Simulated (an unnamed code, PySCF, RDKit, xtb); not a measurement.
# Which structure has the formula InSi3H7?, part 2 of 2

Only the formula InSi3H7 is given. Aim: find the structure of lowest free energy at 298.15 K, then its properties.

xtb, the unnamed code and PySCF; isolated molecules. The steps go on from the part before.

### Step 12. c316a at CCSD(T)/def2-SVP

The input, input.yaml:

```yaml
crystal:
  periodic: [false, false, false]
  atoms:
    - {symbol: In, position_ang: [1.677009, 1.279746, -0.871724]}
    - {symbol: Si, position_ang: [-1.717810, -0.895398, -0.891447]}
    - {symbol: Si, position_ang: [-1.745237, 0.592741, 0.920292]}
    - {symbol: Si, position_ang: [0.584421, -1.296894, -1.059976]}
    - {symbol: H, position_ang: [-2.667227, -2.035451, -0.679882]}
    - {symbol: H, position_ang: [-2.196302, -0.111056, -2.078960]}
    - {symbol: H, position_ang: [-1.251786, -0.064930, 2.170964]}
    - {symbol: H, position_ang: [-3.031300, 1.295960, 1.216898]}
    - {symbol: H, position_ang: [-0.724415, 1.662409, 0.588282]}
    - {symbol: H, position_ang: [0.905124, -2.157806, 0.134965]}
    - {symbol: H, position_ang: [0.861865, -2.140203, -2.275011]}
basis:
  gaussian:
    orbitals: def2-SVP
correlation:
  method: ccsd_t
  frozen_orbitals: {In: 4, H: 0, Si: 5}
```

Run with:

```sh
$ dft run input.yaml --threads 2 --pin off --max-ram 4350MiB --events-out events.jsonl --progress --plain --runs-dir runs
```

What it wrote, cut to the lines that bear on the results:

```text
Warning: RAYON_NUM_THREADS=2 ignored (pool sized by the plan → 2); use --threads N
Functional definition: HF
  name "HF"
[...]
1205 factors; integrals over basis functions are off by at most 1.1e-3 eV
[...]
mean field -28838.58697648 eV, -1059.7985238895 hartree, gradient 4.3e-6 eV, S^2 0.000000; 0 other end points of the search recorded, 0 dependent functions left out
19 core orbitals not correlated: weight in the atoms' cores, before any rotation towards them, 1.000 or more for the frozen orbitals, at most 0.000 for the correlated occupied ones
reference -28838.58697648 eV, -1059.7985238895 hartree; 16, 16 occupied and 80, 80 virtual orbitals, 1205 factors
second order -10.15149266 eV of doubles, -0.00000000 eV of singles
cycle   1  -11.63282083 eV  change    -1.5e0 eV  update   1.1e-1
[...]
cycle   9  -12.24555325 eV  change   -1.5e-5 eV  update   3.6e-5
perturbative correction -0.39679871 eV, -0.0145820835 hartree
Total energy: -28851.22932844 eV, -1060.2631217547 hartree
```

It took 8.1 s on 2 threads of Intel Xeon 6975P-C (Granite Rapids), shared host; peak memory 0.54 GiB.

### Step 13. Putting it together

Energies in kcal/mol from c212a; G adds the thermal terms to the CCSD(T)/def2-SVP + MP2/def2-TZVPP - MP2/def2-SVP energy. The columns left of the relaxed level are at the tight-binding geometries.

```csv
label,SMILES,spin,GFN2-xTB,HF/STO-3G,r2SCAN-D4/def2-SVP,PBE0-D3(BJ)/def2-SVP,HF/def2-SVP,MP2/def2-SVP,CCSD(T)/def2-SVP + MP2/def2-TZVPP - MP2/def2-SVP,G,share at equilibrium,T1
c212a,[SiH3][SiH]([SiH3])[In],singlet,0.0,0.0,0.0,0.0,0.0,0.0,0.0,0.0,99.1 %,0.012
c316a,[SiH3][SiH2][SiH2][In],singlet,1.7,-7.5,2.5,2.5,5.4,4.2,2.7,2.8,0.9 %,0.012
```

Lowest found: c212a, `[SiH3][SiH]([SiH3])[In]`, a singlet of point group Cs. Bond lengths: In1–Si3 2.781 Å, Si2–Si3 2.345 Å, Si3–Si4 2.345 Å, Si2–H5 1.500 Å, Si2–H6 1.498 Å, Si2–H7 1.499 Å, Si3–H8 1.509 Å, Si4–H9 1.500 Å, Si4–H10 1.499 Å, Si4–H11 1.498 Å. Some angles: In1–Si3–Si2 112.7°, In1–Si3–Si4 112.7°, Si2–Si3–Si4 104.6°, In1–Si3–H8 113.8°, Si2–Si3–H8 106.2°, Si4–Si3–H8 106.2°, Si3–Si2–H5 109.1°, Si3–Si2–H6 113.8°, Si3–Si2–H7 111.2°, Si3–Si4–H9 109.1°.

```xyz
11

In    1.0573   -1.1011    2.5287
Si   -2.4992   -1.1803    0.1612
Si   -0.5765    0.0833    0.6152
Si    0.4853    0.3124   -1.4631
H    -2.0898   -2.5471   -0.3013
H    -3.3763   -0.5869   -0.8984
H    -3.3321   -1.3622    1.3947
H    -1.0589    1.4613    0.9952
H     0.9234   -1.0399   -1.9416
H     1.7158    1.1621   -1.3524
H    -0.3870    0.9086   -2.5252
```

### Step 14. Density, orbitals and dipole (PBE0/def2-TZVPD)

The input, input.yaml:

```yaml
crystal:
  periodic: [false, false, false]
  atoms:
    - {symbol: In, position_ang: [1.057266, -1.101138, 2.528707]}
    - {symbol: Si, position_ang: [-2.499172, -1.180299, 0.161228]}
    - {symbol: Si, position_ang: [-0.576526, 0.083343, 0.615243]}
    - {symbol: Si, position_ang: [0.485332, 0.312429, -1.463070]}
    - {symbol: H, position_ang: [-2.089804, -2.547087, -0.301322]}
    - {symbol: H, position_ang: [-3.376335, -0.586878, -0.898440]}
    - {symbol: H, position_ang: [-3.332080, -1.362187, 1.394710]}
    - {symbol: H, position_ang: [-1.058872, 1.461259, 0.995208]}
    - {symbol: H, position_ang: [0.923423, -1.039880, -1.941574]}
    - {symbol: H, position_ang: [1.715795, 1.162145, -1.352416]}
    - {symbol: H, position_ang: [-0.386992, 0.908561, -2.525205]}
basis:
  gaussian:
    orbitals: def2-TZVPD
output: {forces: true, orbitals: {seedname: orbitals}}
hamiltonian:
  xc: pbe0
```

Run with:

```sh
$ dft run input.yaml --threads 2 --pin off --max-ram 4350MiB --events-out events.jsonl --progress --plain --runs-dir runs
```

What it wrote, cut to the lines that bear on the results:

```text
Warning: RAYON_NUM_THREADS=2 ignored (pool sized by the plan → 2); use --threads N
[... 2 set-up lines as earlier in the session ...]
[...]
1758 factors; their error is unknown
[...]
mean field -28911.54319525 eV, -1062.4796154776 hartree, gradient 3.2e-5 eV, S^2 0.000000; 0 other end points of the search recorded, 0 dependent functions left out
[...]
reference -28911.54324419 eV, -1062.4796172760 hartree; 35, 35 occupied and 213, 213 virtual orbitals, 1758 factors
[...]
Atom 6 at    -3.332080    -1.362187     1.394710 Å, force     0.061845     0.009993    -0.115927 eV/Å
Atom 7 at    -1.058872     1.461259     0.995208 Å, force     0.039984    -0.104768    -0.022664 eV/Å
Atom 8 at     0.923423    -1.039880    -1.941574 Å, force    -0.031972     0.128495     0.031981 eV/Å
Atom 9 at     1.715795     1.162145    -1.352416 Å, force    -0.106192    -0.074104    -0.024442 eV/Å
Atom 10 at    -0.386992     0.908561    -2.525205 Å, force     0.093666    -0.051495     0.084311 eV/Å
Dipole moment:     0.338763    -0.128800     0.504081 e Å
```

Wall time 8.7 s (2 threads of Intel Xeon 6975P-C (Granite Rapids), shared host); peak memory 0.91 GiB.

### Step 15. Frequencies after a tight-binding relaxation (GFN2-xTB)

The input, start.xyz:

```xyz
11
c212a
In     1.057266    -1.101138     2.528707
Si    -2.499172    -1.180299     0.161228
Si    -0.576526     0.083343     0.615243
Si     0.485332     0.312429    -1.463070
H     -2.089804    -2.547087    -0.301322
H     -3.376335    -0.586878    -0.898440
H     -3.332080    -1.362187     1.394710
H     -1.058872     1.461259     0.995208
H      0.923423    -1.039880    -1.941574
H      1.715795     1.162145    -1.352416
H     -0.386992     0.908561    -2.525205
```

Run with:

```sh
$ xtb start.xyz --gfn 2 --ohess tight
```

What it wrote, cut to the lines that bear on the results:

```text
[...]
         ::                     SUMMARY                     ::
         :::::::::::::::::::::::::::::::::::::::::::::::::::::
         :: total energy              -9.940913769573 Eh    ::
         :: gradient norm              0.000139882034 Eh/a0 ::
         :: HOMO-LUMO gap              2.610897872256 eV    ::
         ::.................................................::
         :: SCC energy               -10.007156036070 Eh    ::
         :: -> isotropic ES            0.022745715847 Eh    ::
         :: -> anisotropic ES         -0.001939783929 Eh    ::
         :: -> anisotropic XC          0.001547968663 Eh    ::
         :: -> dispersion             -0.011744400474 Eh    ::
         :: repulsion energy           0.066242266496 Eh    ::
         :: add. restraining           0.000000000000 Eh    ::
         :: total charge               0.000000000000 e     ::
         :::::::::::::::::::::::::::::::::::::::::::::::::::::
[...]
          | TOTAL ENERGY               -9.940913769575 Eh   |
          | TOTAL ENTHALPY             -9.877520178569 Eh   |
          | TOTAL FREE ENERGY          -9.924863005099 Eh   |
          | GRADIENT NORM               0.000139854754 Eh/α |
[...]
```

### Step 16. Electronic excitations (TD-B3LYP/def2-SVPD)

An in-house driver calls PySCF's response routines at TD-B3LYP/def2-SVPD; it has no typed input.

What it wrote:

```text
coarse grid: 44632 points
cycle   1  E = -1057.7162028010  dE = -1.636e+01  |g| = 2.796e+00  |ddm| = 1.417e+01
cycle   2  E = -997.6203125170  dE =  6.010e+01  |g| = 7.024e+00  |ddm| = 2.862e+01
cycle   3  E = -1062.4696275483  dE = -6.485e+01  |g| = 8.505e-01  |ddm| = 2.771e+01
cycle   4  E = -1058.6069844546  dE =  3.863e+00  |g| = 2.166e+00  |ddm| = 4.143e+00
cycle   5  E = -1062.4419619901  dE = -3.835e+00  |g| = 6.550e-01  |ddm| = 2.864e+00
cycle   6  E = -1062.5650548083  dE = -1.231e-01  |g| = 4.516e-01  |ddm| = 5.904e-01
cycle   7  E = -1062.6439879798  dE = -7.893e-02  |g| = 2.471e-01  |ddm| = 6.697e-01
cycle   8  E = -1062.6812996936  dE = -3.731e-02  |g| = 5.829e-02  |ddm| = 5.188e-01
cycle   9  E = -1062.6828313361  dE = -1.532e-03  |g| = 1.802e-02  |ddm| = 2.050e-01
cycle  10  E = -1062.6829849689  dE = -1.536e-04  |g| = 5.580e-03  |ddm| = 5.592e-02
cycle  11  E = -1062.6829998796  dE = -1.491e-05  |g| = 1.246e-03  |ddm| = 1.574e-02
cycle  12  E = -1062.6830006926  dE = -8.130e-07  |g| = 2.396e-04  |ddm| = 2.883e-03
final grid: 87432 points
cycle  13  E = -1062.6829743092  dE = -6.686e-08  |g| = 1.743e-04  |ddm| = 3.767e-03
cycle  14  E = -1062.6829743118  dE = -2.588e-09  |g| = 1.546e-04  |ddm| = 7.944e-04
cycle  15  E = -1062.6829743211  dE = -9.339e-09  |g| = 2.699e-05  |ddm| = 3.838e-04
cycle  16  E = -1062.6829743215  dE = -3.477e-10  |g| = 3.158e-06  |ddm| = 6.663e-05
converged SCF energy = -1062.6829743215

Static polarisability (au): isotropic 154.642, principal 115.284 147.471 201.170

Singlet excitations
state   eV       nm        f      main configurations
  1   2.1711    571.1   0.00761   H->L 1.00
  2   2.1857    567.3   0.00284   H->L+1 1.00
  3   4.0366    307.2   0.00224   H-1->L 1.00
  4   4.1054    302.0   0.00193   H-1->L+1 0.95
  5   4.7453    261.3   0.24223   H->L+3 0.71, H->L+2 0.21
  6   4.7673    260.1   0.17673   H->L+4 0.66, H->L+2 0.23
  7   4.9238    251.8   0.19093   H->L+4 0.28, H->L+2 0.23, H->L+3 0.23
  8   4.9511    250.4   0.00400   H-2->L+1 0.97

Triplet excitations (Tamm-Dancoff, eV): 1.6381 1.6537 3.8669
```

The roots found:

```csv
excited state,energy (eV),strength
1,2.171,0.0076
2,2.186,0.0028
3,4.037,0.0022
4,4.105,0.0019
5,4.745,0.2422
6,4.767,0.1767
7,4.924,0.1909
8,4.951,0.0040
```

### Step 17. The cation at the same geometry (PBE0/def2-TZVPD)

input.yaml: that of step 14 with these lines changed.

```diff
@@ -15,6 +15,5 @@
 basis:
-  gaussian:
-    orbitals: def2-TZVPD
-output: {forces: true, orbitals: {seedname: orbitals}}
-hamiltonian:
-  xc: pbe0
+  gaussian: {orbitals: def2-TZVPD}
+total_charge: 1
+magnetization: {spin_polarized: true, initial_magnetization: 1}
+hamiltonian: {xc: pbe0}
```

Run with:

```sh
$ dft run input.yaml --threads 2 --pin off --max-ram 4350MiB --events-out events.jsonl --progress --plain --runs-dir runs
```

What it wrote, cut to the lines that bear on the results:

```text
Warning: RAYON_NUM_THREADS=2 ignored (pool sized by the plan → 2); use --threads N
[... 2 set-up lines as earlier in the session ...]
[...]
1758 factors; their error is unknown
[...]
mean field -28904.28522175 eV, -1062.2128898713 hartree, gradient 4.8e-5 eV, S^2 0.758588; 0 other end points of the search recorded, 0 dependent functions left out
reference -28904.28526779 eV, -1062.2128915630 hartree; 35, 34 occupied and 213, 214 virtual orbitals, 1758 factors
Total energy: -28904.28526779 eV, -1062.2128915630 hartree
```

It took 11 s on 2 threads of Intel Xeon 6975P-C (Granite Rapids), shared host; peak memory 1.1 GiB.

Difference from the parent: 7.26 eV.

### Step 18. The anion at the same geometry (PBE0/def2-TZVPD)

input.yaml: that of step 17 with these lines changed.

```diff
@@ -16,4 +16,5 @@
   gaussian: {orbitals: def2-TZVPD}
-total_charge: 1
 magnetization: {spin_polarized: true, initial_magnetization: 1}
 hamiltonian: {xc: pbe0}
+total_charge: -1
+scf: {lower_state_search: "off"}
```

Run with:

```sh
$ dft run input.yaml --threads 2 --pin off --max-ram 4350MiB --events-out events.jsonl --progress --plain --runs-dir runs
```

What it wrote, cut to the lines that bear on the results:

```text
Warning: RAYON_NUM_THREADS=2 ignored (pool sized by the plan → 2); use --threads N
[... 2 set-up lines as earlier in the session ...]
[...]
1758 factors; their error is unknown
[...]
mean field -28912.46155675 eV, -1062.5133646403 hartree, gradient 2.2e-6 eV, S^2 0.753922; 0 other end points of the search recorded, 0 dependent functions left out
reference -28912.46161499 eV, -1062.5133667804 hartree; 36, 35 occupied and 212, 213 virtual orbitals, 1758 factors
Total energy: -28912.46161499 eV, -1062.5133667804 hartree
Checks for a lower state left out: stability, starts, cluster_reference, orbital_swaps, neighbouring_geometries, increment
```

Wall time 14 s (2 threads of Intel Xeon 6975P-C (Granite Rapids), shared host); peak memory 1.1 GiB.

Parent less the species with the added electron: 0.92 eV.

### Step 19. The triplet at the same geometry (PBE0/def2-TZVPD)

input.yaml: that of step 18 with these lines changed.

```diff
@@ -15,6 +15,8 @@
 basis:
-  gaussian: {orbitals: def2-TZVPD}
-magnetization: {spin_polarized: true, initial_magnetization: 1}
-hamiltonian: {xc: pbe0}
-total_charge: -1
-scf: {lower_state_search: "off"}
+  gaussian:
+    orbitals: def2-TZVPD
+magnetization:
+  spin_polarized: true
+  initial_magnetization: 2
+hamiltonian:
+  xc: pbe0
```

Run with:

```sh
$ dft run input.yaml --threads 2 --pin off --max-ram 4350MiB --events-out events.jsonl --progress --plain --runs-dir runs
```

What it wrote, cut to the lines that bear on the results:

```text
Warning: RAYON_NUM_THREADS=2 ignored (pool sized by the plan → 2); use --threads N
[... 2 set-up lines as earlier in the session ...]
[...]
1758 factors; their error is unknown
[...]
mean field -28909.85815216 eV, -1062.4176912862 hartree, gradient 4.5e-6 eV, S^2 2.007858; 4 other end points of the search recorded, 0 dependent functions left out
reference -28909.85820482 eV, -1062.4176932215 hartree; 36, 34 occupied and 212, 214 virtual orbitals, 1758 factors
Total energy: -28909.85820482 eV, -1062.4176932215 hartree
```

Wall time 86 s (2 threads of Intel Xeon 6975P-C (Granite Rapids), shared host); peak memory 1.6 GiB.

It lies 1.69 eV above the singlet.

### Step 20. What came out

The summary covers parts 1 to 2.

| quantity | value |
| --- | --- |
| lowest structure found | [SiH3][SiH]([SiH3])[In], singlet, Cs |
| next finalist | [SiH3][SiH2][SiH2][In], singlet, 2.8 kcal/mol higher in G |
| share at equilibrium, among the finalists | 99.1 % |
| funnel | 96 starts, 74 minima at GFN2-xTB, 12 screening runs, 4 rescued, 3 relaxed, 2 ranked |
| harmonic wavenumbers, lowest and highest (PBE0-D3(BJ)/def2-SVP) | 40 and 2212 cm⁻¹ |
| rotational constants, same geometry | 0.06681, 0.02481, 0.01912 cm⁻¹ |
| dipole moment (PBE0/def2-TZVPD) | 2.98 D |
| HOMO energy (PBE0/def2-TZVPD) | -5.67 eV |
| LUMO energy (PBE0/def2-TZVPD) | -2.29 eV |
| HOMO–LUMO gap (PBE0/def2-TZVPD) | 3.38 eV |
| lowest excitation (TD-B3LYP/def2-SVPD) | 2.17 eV (f = 0.008) |
| strongest of the states computed, same level | 4.75 eV (f = 0.242) |
| lowest triplet excitation, same level, Tamm-Dancoff | 1.64 eV |
| vertical ionisation energy | 7.26 eV |
| vertical electron affinity | 0.92 eV |
| vertical triplet less singlet | +1.69 eV |

**Reading.** `[SiH3][SiH]([SiH3])[In]` comes out lowest. The margin, 2.8 kcal/mol, is modest. r2SCAN-D4/def2-SVP, PBE0-D3(BJ)/def2-SVP, HF/def2-SVP and MP2/def2-SVP already put its bonding pattern lowest among the structures in one piece; GFN2-xTB favours the singlet [H].[SiH3][SiH2][SiH][In] ‡ (c656b, not a finalist); HF/STO-3G favours the singlet [SiH][In]([SiH3])[SiH3] (c863c, not a finalist). Spin-orbit coupling, which matters for elements this heavy, is left out. 17 minima inside the window were never screened. Lowest found is not proven lowest: the search is finite, and each finalist counts with one conformer. Patterns outside the rules of the enumeration were met only by chance.

‡ marks the bonded skeleton alone, with all bonds drawn single: no Lewis structure was assigned that passes a check against the bond lengths.
